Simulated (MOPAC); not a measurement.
**CH5NSeSi (SMILES N[SiH2]C=[Se]), step by step**

Wanted: a structure relaxation (singlet CH5NSeSi, PM6-D3), then a geometry optimisation (singlet CH5NSeSi, PM6-D3), then a calculation of the kind “saddle” (singlet CH5NSeSi, PM6-D3), then a saddle-point search (singlet CH5NSeSi, PM6-D3), then vibrational wavenumbers (singlet CH5NSeSi, PM6-D3), then the intrinsic reaction coordinate (singlet CH5NSeSi, PM6-D3) of CH5NSeSi. 

Program for the calculation: MOPAC 23.2.5.

8 further runs of the same task are left out: 3 that didn't finish, 5 set aside as unsound or not needed.

## 1. The system as given

CH5NSeSi has 9 atoms, charge 0, and is taken as a singlet. SMILES: `N[SiH2]C=[Se]`. Geometry: a GFN2-xTB relaxation, a rough one for these elements and not checked as a minimum. This is one conformer, not always the lowest. The run starts from this shape.

Bond lengths: N1–Si2 1.709 Å, Si2–C3 1.894 Å, C3–Se4 1.755 Å, N1–H5 1.005 Å, N1–H6 1.008 Å, Si2–H7 1.463 Å, Si2–H8 1.472 Å, C3–H9 1.087 Å. Some angles: N1–Si2–C3 105.5°, Si2–C3–Se4 127.0°, N1–Si2–H7 108.5°, N1–Si2–H8 117.1°, C3–Si2–H7 108.6°, C3–Si2–H8 105.6°, Si2–N1–H5 121.4°, Si2–N1–H6 119.6°, Si2–C3–H9 116.4°, Se4–C3–H9 116.6°.

## 2. A structure relaxation at PM6-D3 (run 1)

Input file run.mop:

```
GNORM=0.2 CYCLES=200 PM6-D3 AUX(PRECISION=9) THREADS=1
job CH5NSeSi
N[SiH2]C=[Se]
N     -0.657420 1     0.778760 1    -1.062170 1
Si     0.607860 1    -0.167170 1    -0.409200 1
C     -0.001360 1    -0.721240 1     1.296570 1
Se    -1.373200 1    -0.083690 1     2.186700 1
H     -0.548760 1     1.269100 1    -1.933240 1
H     -1.278400 1     1.274590 1    -0.442170 1
H      0.783910 1    -1.351530 1    -1.250230 1
H      1.894820 1     0.506490 1    -0.170320 1
H      0.572540 1    -1.505310 1     1.784060 1
```

Command:

```bash
$ mopac run.mop
```

run.out:

```text
MOPAC v23.2.5
PM6-D3 CALCULATION RESULTS
[...]
 *  GNORM      - EXIT WHEN GRADIENT NORM DROPS BELOW 0.200
[...]
           Empirical Formula: C H5 N Si Se  =     9 atoms
      MOLECULAR POINT GROUP   :   C1
[...]
 CYCLE:     1 TIME:   0.008 TIME LEFT:  2.00D  GRAD.:    45.006 HEAT:  26.85084
[...]
 CYCLE:    83 TIME:   0.000 TIME LEFT:  2.00D  GRAD.:     0.137 HEAT:  20.81058
[...]
     SCF FIELD WAS ACHIEVED
[...]
          FINAL HEAT OF FORMATION =         20.81058 KCAL/MOL =      87.07145 KJ/MOL
          COSMO AREA              =        131.23 SQUARE ANGSTROMS
          COSMO VOLUME            =        123.00 CUBIC ANGSTROMS
          GRADIENT NORM           =          0.13668          =       0.04556 PER ATOM
          IONIZATION POTENTIAL    =          7.900250 EV
          HOMO LUMO ENERGIES (EV) =         -7.900 -1.623
          NO. OF FILLED LEVELS    =         12
          MOLECULAR WEIGHT        =        138.1027         POINT GROUP:  Cs
[...]
 DIPOLE           X         Y         Z       TOTAL
 POINT-CHG.     1.256     0.174    -1.994     2.363
 HYBRID        -0.979     0.380     0.298     1.092
 SUM            0.276     0.554    -1.696     1.805
[...]
 * JOB ENDED NORMALLY *
[...]
```

Run time: 0.24 s. Hardware: 1 thread of Intel Xeon Gold 6455B (Sapphire Rapids), shared host.

Step by step:

```csv
step,energy from the first frame kept (eV),largest force (eV/Å)
0,0.0000,1.2978
4,-0.1392,1.0584
8,-0.1872,0.1604
12,-0.2004,0.1409
16,-0.2060,0.0606
20,-0.2089,0.0540
24,-0.2114,0.0689
28,-0.2215,0.1188
32,-0.2344,0.1972
36,-0.2442,0.1093
40,-0.2521,0.0753
44,-0.2560,0.0476
48,-0.2580,0.0326
52,-0.2584,0.0175
56,-0.2586,0.0110
60,-0.2586,0.0115
64,-0.2589,0.0375
68,-0.2604,0.0522
72,-0.2614,0.0491
76,-0.2616,0.0341
80,-0.2619,0.0138
82,-0.2619,0.0031
```

After the run. Bond lengths: N1–Si2 1.718 Å, Si2–C3 1.860 Å, C3–Se4 1.745 Å, N1–H5 1.011 Å, N1–H6 1.011 Å, Si2–H7 1.465 Å, Si2–H8 1.465 Å, C3–H9 1.113 Å. Some angles: N1–Si2–C3 118.8°, Si2–C3–Se4 129.1°, N1–Si2–H7 107.8°, N1–Si2–H8 108.3°, C3–Si2–H7 105.0°, C3–Si2–H8 104.5°, Si2–N1–H5 125.2°, Si2–N1–H6 125.2°, Si2–C3–H9 109.9°, Se4–C3–H9 121.0°.

## 3. Base: a geometry optimisation at PM6-D3 (run 2)

Input file input.mop:

```
PM6-D3 GNORM=0.2 CYCLES=200 AUX(PRECISION=6) T=10M THREADS=1
PM6-D3 optimise

N     -0.657420 +1     0.778760 +1    -1.062170 +1
Si     0.607860 +1    -0.167170 +1    -0.409200 +1
C     -0.001360 +1    -0.721240 +1     1.296570 +1
Se    -1.373200 +1    -0.083690 +1     2.186700 +1
H     -0.548760 +1     1.269100 +1    -1.933240 +1
H     -1.278400 +1     1.274590 +1    -0.442170 +1
H     -0.135839 +1    -1.759893 +1     1.435845 +1
H      1.894820 +1     0.506490 +1    -0.170320 +1
H      0.572540 +1    -1.505310 +1     1.784060 +1
```

Command:

```bash
$ mopac input.mop
```

input.out:

```text
MOPAC v23.2.5
PM6-D3 CALCULATION RESULTS
[...]
 *  GNORM      - EXIT WHEN GRADIENT NORM DROPS BELOW 0.200
[...]
           Empirical Formula: C H5 N Si Se  =     9 atoms
      MOLECULAR POINT GROUP   :   C1
[...]
 CYCLE:     1 TIME:   0.008 TIME LEFT: 10.00M  GRAD.:   353.786 HEAT:  135.3551
[...]
 CYCLE:    56 TIME:   0.000 TIME LEFT: 10.00M  GRAD.:     0.194 HEAT: -9.804574
[...]
     SCF FIELD WAS ACHIEVED
[...]
          FINAL HEAT OF FORMATION =         -9.80457 KCAL/MOL =     -41.02234 KJ/MOL
          COSMO AREA              =        123.78 SQUARE ANGSTROMS
          COSMO VOLUME            =        115.11 CUBIC ANGSTROMS
          GRADIENT NORM           =          0.19386          =       0.06462 PER ATOM
          IONIZATION POTENTIAL    =          8.589997 EV
          HOMO LUMO ENERGIES (EV) =         -8.590 -0.155
          NO. OF FILLED LEVELS    =         12
          MOLECULAR WEIGHT        =        138.1027         POINT GROUP:  C1
[...]
 DIPOLE           X         Y         Z       TOTAL
 POINT-CHG.     0.783     0.798    -2.081     2.362
 HYBRID        -0.868    -0.323    -0.657     1.136
 SUM           -0.085     0.475    -2.738     2.780
[...]
 * JOB ENDED NORMALLY *
[...]
```

Wall time 0.16 s (1 thread of Intel Xeon Gold 6455B (Sapphire Rapids), shared host).

Steps, from the record of the run:

```csv
step,energy from the first frame kept (eV),largest force (eV/Å)
0,0.0000,9.3669
3,-3.4814,1.8566
6,-4.6084,5.0904
9,-5.5579,1.9019
12,-5.8726,0.6681
15,-6.0534,0.6984
18,-6.1668,0.3210
21,-6.2260,0.1702
24,-6.2444,0.1752
27,-6.2581,0.1661
30,-6.2717,0.0941
33,-6.2776,0.1057
36,-6.2846,0.1033
39,-6.2898,0.1122
42,-6.2933,0.0563
45,-6.2941,0.0453
48,-6.2944,0.0209
51,-6.2947,0.0265
54,-6.2947,0.0066
55,-6.2947,0.0044
```

After the run. Bond lengths: N1–Si2 1.710 Å, Si2–C3 1.834 Å, Si2–Se4 2.161 Å, C3–Se4 2.037 Å, N1–H5 1.013 Å, N1–H6 1.010 Å, C3–H7 1.095 Å, Si2–H8 1.458 Å, C3–H9 1.099 Å. Some angles: N1–Si2–C3 121.9°, N1–Si2–Se4 126.1°, C3–Si2–Se4 60.7°, Si2–C3–Se4 67.6°, Si2–Se4–C3 51.7°, N1–Si2–H8 104.5°, C3–Si2–H8 117.3°, Se4–Si2–H8 121.5°, Si2–N1–H5 123.8°, Si2–N1–H6 126.8°.

## 4. A calculation of the kind “saddle” at PM6-D3 (run 3)

Input file job.mop:

```
PM6-D3 SADDLE XYZ SINGLET BAR=0.03 AUX(PRECISION=6) T=10M THREADS=1
CH5NSeSi saddle

N     -0.500711     0.928907    -1.238903
Si     0.530903    -0.122642    -0.355771
C      0.005950    -0.678534     1.339699
Se    -1.397110    -0.209897     2.265713
H     -1.259629     0.632655    -1.837263
H     -0.543676     1.932778    -1.126783
H      0.681493    -1.357540    -1.129955
H      1.807762     0.562146    -0.137512
H      0.746605    -1.401840     1.748179

N     -0.592137     0.645803    -1.247161
Si     0.084717     0.307830     0.286547
C     -0.043738    -1.350889     1.057584
Se    -1.006133     0.083101     2.138455
H     -0.147538     1.232725    -1.942904
H     -1.469183     0.301528    -1.610721
H     -0.679832    -2.164485     0.692944
H      1.403120     0.928257     0.249388
H      0.813340    -1.827487     1.554422
```

Command:

```bash
$ mopac job.mop
```

job.out:

```text
MOPAC v23.2.5
PM6-D3 CALCULATION RESULTS
[...]
           Empirical Formula: C H5 N Si Se  =     9 atoms
      MOLECULAR POINT GROUP   :   Cs
[...]
 GRADIENT NORM       0.192748
[...]
 GRADIENT NORM       6.756712
[...]
 GRADIENT NORM      17.653559
[...]
     SCF FIELD WAS ACHIEVED
[...]
          FINAL HEAT OF FORMATION =         45.29305 KCAL/MOL =     189.50614 KJ/MOL
          COSMO AREA              =        124.35 SQUARE ANGSTROMS
          COSMO VOLUME            =        115.90 CUBIC ANGSTROMS
          GRADIENT NORM           =          8.99403          =       2.99801 PER ATOM
          IONIZATION POTENTIAL    =          8.336565 EV
          HOMO LUMO ENERGIES (EV) =         -8.337 -1.300
          NO. OF FILLED LEVELS    =         12
          MOLECULAR WEIGHT        =        138.1027         POINT GROUP:  C1
[...]
              NET ATOMIC CHARGES AND DIPOLE CONTRIBUTIONS
  ATOM NO.   TYPE          CHARGE      No. of ELECS.   s-Pop       p-Pop       d-Pop
    1          N          -0.567803        5.5678     1.48120     4.08660
    2         Si           0.143083        3.8569     1.05998     1.58987     1.20707
    3          C          -0.137120        4.1371     1.25961     2.87751
    4         Se          -0.147719        6.1477     1.99374     4.15398
    5          H           0.245668        0.7543     0.75433
    6          H           0.250817        0.7492     0.74918
    7          H           0.039599        0.9604     0.96040
    8          H           0.027252        0.9727     0.97275
    9          H           0.146223        0.8538     0.85378
 DIPOLE           X         Y         Z       TOTAL
 POINT-CHG.     0.981    -0.432    -1.439     1.794
 HYBRID        -1.534     0.015    -0.166     1.543
 SUM           -0.553    -0.418    -1.605     1.748
[...]
 * JOB ENDED NORMALLY *
[...]
```

Wall time 1.3 s (1 thread of Intel Xeon Gold 6455B (Sapphire Rapids), shared host).

## 5. Base: a transition-state search at PM6-D3 (run 4)

Input file run.mop:

```
PM6-D3 GNORM=0.1 CYCLES=150 TS SINGLET AUX(PRECISION=6) T=10M THREADS=1
CH5NSeSi

N     -0.691538 +1     0.531747 +1    -1.314116 +1
Si     0.065631 +1    -0.072838 +1     0.081985 +1
C      0.124046 +1    -1.115962 +1     1.558090 +1
Se    -1.332130 +1     0.003138 +1     1.984319 +1
H     -1.431661 +1     0.119885 +1    -1.859387 +1
H     -0.546566 +1     1.494241 +1    -1.614049 +1
H     -0.035579 +1    -1.641888 +1    -0.089353 +1
H      1.408085 +1     0.488980 +1     0.069892 +1
H      0.507982 +1    -1.933890 +1     2.137758 +1
```

Command:

```bash
$ mopac run.mop
```

run.out:

```text
MOPAC v23.2.5
PM6-D3 CALCULATION RESULTS
[...]
 *  GNORM      - EXIT WHEN GRADIENT NORM DROPS BELOW 0.100
[...]
           Empirical Formula: C H5 N Si Se  =     9 atoms
      MOLECULAR POINT GROUP   :   C1
[...]
 CYCLE:     1 TIME:   0.039 TIME LEFT: 10.00M  GRAD.:    16.990 HEAT:  45.33849
[...]
 CYCLE:    37 TIME:   0.004 TIME LEFT: 10.00M  GRAD.:     0.072 HEAT:  44.19041
[...]
     SCF FIELD WAS ACHIEVED
[...]
          FINAL HEAT OF FORMATION =         44.19041 KCAL/MOL =     184.89267 KJ/MOL
          COSMO AREA              =        123.68 SQUARE ANGSTROMS
          COSMO VOLUME            =        115.56 CUBIC ANGSTROMS
          GRADIENT NORM           =          0.07190          =       0.02397 PER ATOM
          IONIZATION POTENTIAL    =          8.334868 EV
          HOMO LUMO ENERGIES (EV) =         -8.335 -1.201
          NO. OF FILLED LEVELS    =         12
          MOLECULAR WEIGHT        =        138.1027         POINT GROUP:  C1
[...]
 DIPOLE           X         Y         Z       TOTAL
 POINT-CHG.     1.180    -0.652    -1.660     2.138
 HYBRID        -1.502    -0.123    -0.278     1.533
 SUM           -0.323    -0.775    -1.938     2.112
[...]
 * JOB ENDED NORMALLY *
[...]
```

Wall time 0.18 s (1 thread of Intel Xeon Gold 6455B (Sapphire Rapids), shared host).

Step by step:

```csv
step,energy from the first frame kept (eV),largest force (eV/Å)
0,0.0000,0.4963
2,-0.0085,0.5186
4,-0.0142,0.1151
6,-0.0175,0.0979
8,-0.0227,0.1509
10,-0.0280,0.3152
12,-0.0332,0.4282
14,-0.0404,0.2972
16,-0.0451,0.2777
18,-0.0472,0.3046
20,-0.0491,0.1730
22,-0.0495,0.0501
24,-0.0497,0.0274
26,-0.0498,0.0180
28,-0.0498,0.0123
30,-0.0498,0.0060
32,-0.0498,0.0060
34,-0.0498,0.0072
36,-0.0498,0.0018
```

After the run. Bond lengths: N1–Si2 1.697 Å, Si2–C3 1.804 Å, Si2–Se4 2.340 Å, C3–Se4 1.902 Å, N1–H5 1.009 Å, N1–H6 1.016 Å, Si2–H7 1.570 Å, Si2–H8 1.455 Å, C3–H9 1.077 Å. Some angles: N1–Si2–C3 156.5°, N1–Si2–Se4 112.9°, C3–Si2–Se4 52.7°, Si2–C3–Se4 78.3°, Si2–Se4–C3 49.0°, N1–Si2–H7 106.3°, N1–Si2–H8 104.2°, C3–Si2–H7 61.3°, C3–Si2–H8 99.1°, Se4–Si2–H7 94.1°.

## 6. Base: the harmonic vibrations at PM6-D3 (run 5)

Input file mol.mop:

```
THERMO FORCE PM6-D3 THREADS=1 AUX(PRECISION=6)


N     -0.704287 1     0.578856 1    -1.290511 1
Si     0.042287 1    -0.045790 1     0.099713 1
C      0.193874 1    -1.066872 1     1.578847 1
Se    -1.370621 1    -0.056450 1     1.965040 1
H     -1.687389 1     0.701240 1    -1.482510 1
H     -0.171945 1     0.865874 1    -2.107312 1
H      0.029718 1    -1.607880 1    -0.058511 1
H      1.398979 1     0.477163 1     0.040905 1
H      0.603286 1    -1.869514 1     2.169691 1
```

Command:

```bash
$ mopac mol.mop
```

mol.out:

```text
MOPAC v23.2.5
PM6-D3 CALCULATION RESULTS
[...]
           Empirical Formula: C H5 N Si Se  =     9 atoms
      MOLECULAR POINT GROUP   :   C1
[...]
 DIPOLE           X         Y         Z       TOTAL
 POINT-CHG.    -0.601    -0.858     1.864     2.138
 HYBRID        -0.843     1.226    -0.368     1.533
 SUM           -1.444     0.368     1.496     2.112
          GRADIENT NORM =   0.06622
[...]
         ENERGY IS NOT MEANINGFULL. ZERO POINT ENERGY PRINTED
[...]
 FREQUENCY          -906.18         Si2 -- H 7        -130.2% (-68.4%)     30.4%
[...]
 FREQUENCY           170.38         N 1 -- H 5         +28.1% (262.8%)     21.7%
[...]
 FREQUENCY          2164.72         Si2 -- H 8         +99.1% ( 99.9%)    100.0%
[...]
 FREQUENCY          2718.00         C 3 -- H 9         +97.7% (100.0%)    100.0%
[...]
 FREQUENCY          2780.62         N 1 -- H 6         +70.6% ( 85.7%)     99.2%
[...]
 FREQUENCY          2833.94         N 1 -- H 5         +72.1% ( 83.8%)     99.2%
[...]
           FORCE CONSTANT IN CARTESIAN COORDINATES (Millidynes/A)
    ATOM   CHEMICAL       X               Y               Z
   NUMBER   SYMBOL  FORCE CONSTANT  FORCE CONSTANT  FORCE CONSTANT
      1       N        8.268096        4.505598        2.163091
      2      Si        8.926088        4.665999        1.724503
      3       C        6.507205        2.012754        1.869937
      4      Se        0.851875        1.073708        3.181715
      5       H        2.234257        2.306001        0.843391
      6       H        1.813957        2.448646        0.982169
      7       H       -0.107826        0.774664        1.876115
      8       H        0.567065        2.513858        0.234151
      9       H        3.332583        0.505431        1.093458
[...]
 * JOB ENDED NORMALLY *
[...]
```

Run time: 0.16 s. Hardware: 1 thread of Intel Xeon Gold 6455B (Sapphire Rapids), shared host.

## 7. Base: a reaction path at PM6-D3 (path step 0.1 angstrom) (run 6)

Input file input.mop:

```
PM6-D3 X-PRIORITY=0.1 IRC=1* CYCLES=60 THREADS=1 AUX(PRECISION=6)
PM6-D3 irc

N     -0.704287 +1     0.578856 +1    -1.290511 +1
Si     0.042287 +1    -0.045790 +1     0.099713 +1
C      0.193874 +1    -1.066872 +1     1.578847 +1
Se    -1.370621 +1    -0.056450 +1     1.965040 +1
H     -1.687389 +1     0.701240 +1    -1.482510 +1
H     -0.171945 +1     0.865874 +1    -2.107312 +1
H      0.029718 +1    -1.607880 +1    -0.058511 +1
H      1.398979 +1     0.477163 +1     0.040905 +1
H      0.603286 +1    -1.869514 +1     2.169691 +1
```

Command:

```bash
$ mopac input.mop
```

input.out:

```text
MOPAC v23.2.5
PM6-D3 CALCULATION RESULTS
[...]
          CARTESIAN COORDINATES
    NO.       ATOM           X           Y           Z
     1         N         -0.7043      0.5789     -1.2905
     2        Si          0.0423     -0.0458      0.0997
     3         C          0.1939     -1.0669      1.5788
     4        Se         -1.3706     -0.0565      1.9650
     5         H         -1.6874      0.7012     -1.4825
     6         H         -0.1719      0.8659     -2.1073
     7         H          0.0297     -1.6079     -0.0585
     8         H          1.3990      0.4772      0.0409
     9         H          0.6033     -1.8695      2.1697
           Empirical Formula: C H5 N Si Se  =     9 atoms
      MOLECULAR POINT GROUP   :   C1
[...]
 DIPOLE           X         Y         Z       TOTAL
 POINT-CHG.    -0.600    -0.858     1.864     2.138
 HYBRID        -0.843     1.226    -0.368     1.533
 SUM           -1.443     0.368     1.496     2.111
          GRADIENT NORM =   0.11032
[...]
     POINT   POTENTIAL  +  ENERGY LOST   =   TOTAL      ERROR    REF%   MOVEMENT
       1      44.19041      0.00000         44.19041   0.00000     1   %  0.0000
[...]
     POINT   POTENTIAL  +  ENERGY LOST   =   TOTAL      ERROR    REF%   MOVEMENT
       1      44.19042      0.00000         44.19042   0.00000     1   %  0.0000
[...]
 * JOB ENDED NORMALLY *
[...]
```

Run time: 1.9 s. Hardware: 1 thread of Intel Xeon Gold 6455B (Sapphire Rapids), shared host.

Step by step:

```csv
step,energy from the first frame kept (eV)
0,0.0000
5,0.0196
10,0.0491
15,0.0889
20,0.1425
25,0.2220
30,0.3371
35,0.5280
40,0.8240
45,1.2072
50,1.6518
55,2.1506
60,2.3184
65,2.1625
70,2.0138
75,1.9064
80,1.8297
85,1.7757
90,1.7259
95,1.6830
100,1.6454
105,1.6106
110,1.5538
115,1.4873
118,1.4455
```

## 8. Results

| quantity | value |
| --- | --- |
| run 1, PM6-D3: dipole moment | 1.81 D |
| run 1, PM6-D3: HOMO energy | -7.90 eV |
| run 1, PM6-D3: LUMO energy | -1.62 eV |
| run 1, PM6-D3: HOMO–LUMO gap | 6.28 eV |
| run 1, PM6-D3: heat of formation | 20.8 kcal/mol |
| base, run 2: dipole moment | 2.78 D |
| base, run 2: HOMO energy | -8.59 eV |
| base, run 2: LUMO energy | -0.15 eV |
| base, run 2: HOMO–LUMO gap | 8.44 eV |
| base, run 2: heat of formation | -9.8 kcal/mol |
| run 3, PM6-D3: dipole moment | 1.75 D |
| run 3, PM6-D3: HOMO energy | -8.34 eV |
| run 3, PM6-D3: LUMO energy | -1.30 eV |
| run 3, PM6-D3: HOMO–LUMO gap | 7.04 eV |
| run 3, PM6-D3: heat of formation | 45.3 kcal/mol |
| base, run 4: dipole moment | 2.11 D |
| base, run 4: HOMO energy | -8.34 eV |
| base, run 4: LUMO energy | -1.20 eV |
| base, run 4: HOMO–LUMO gap | 7.13 eV |
| base, run 4: heat of formation | 44.2 kcal/mol |
| base, run 5: heat of formation | 44.2 kcal/mol |
| base, run 5: lowest harmonic wavenumber | 906i cm⁻¹ (imaginary) |
| base, run 5: highest harmonic wavenumber | 2834 cm⁻¹ |
| base, run 6: heat of formation | 44.2 kcal/mol |

In words: The optimisation (run 1, PM6-D3) took 82 steps and changed the energy by -0.262 eV. The optimisation (base, run 2) took 55 steps and changed the energy by -6.295 eV. Bonds broke or formed on the way. 1 mode is imaginary (lowest 906i cm⁻¹): a first-order saddle point.
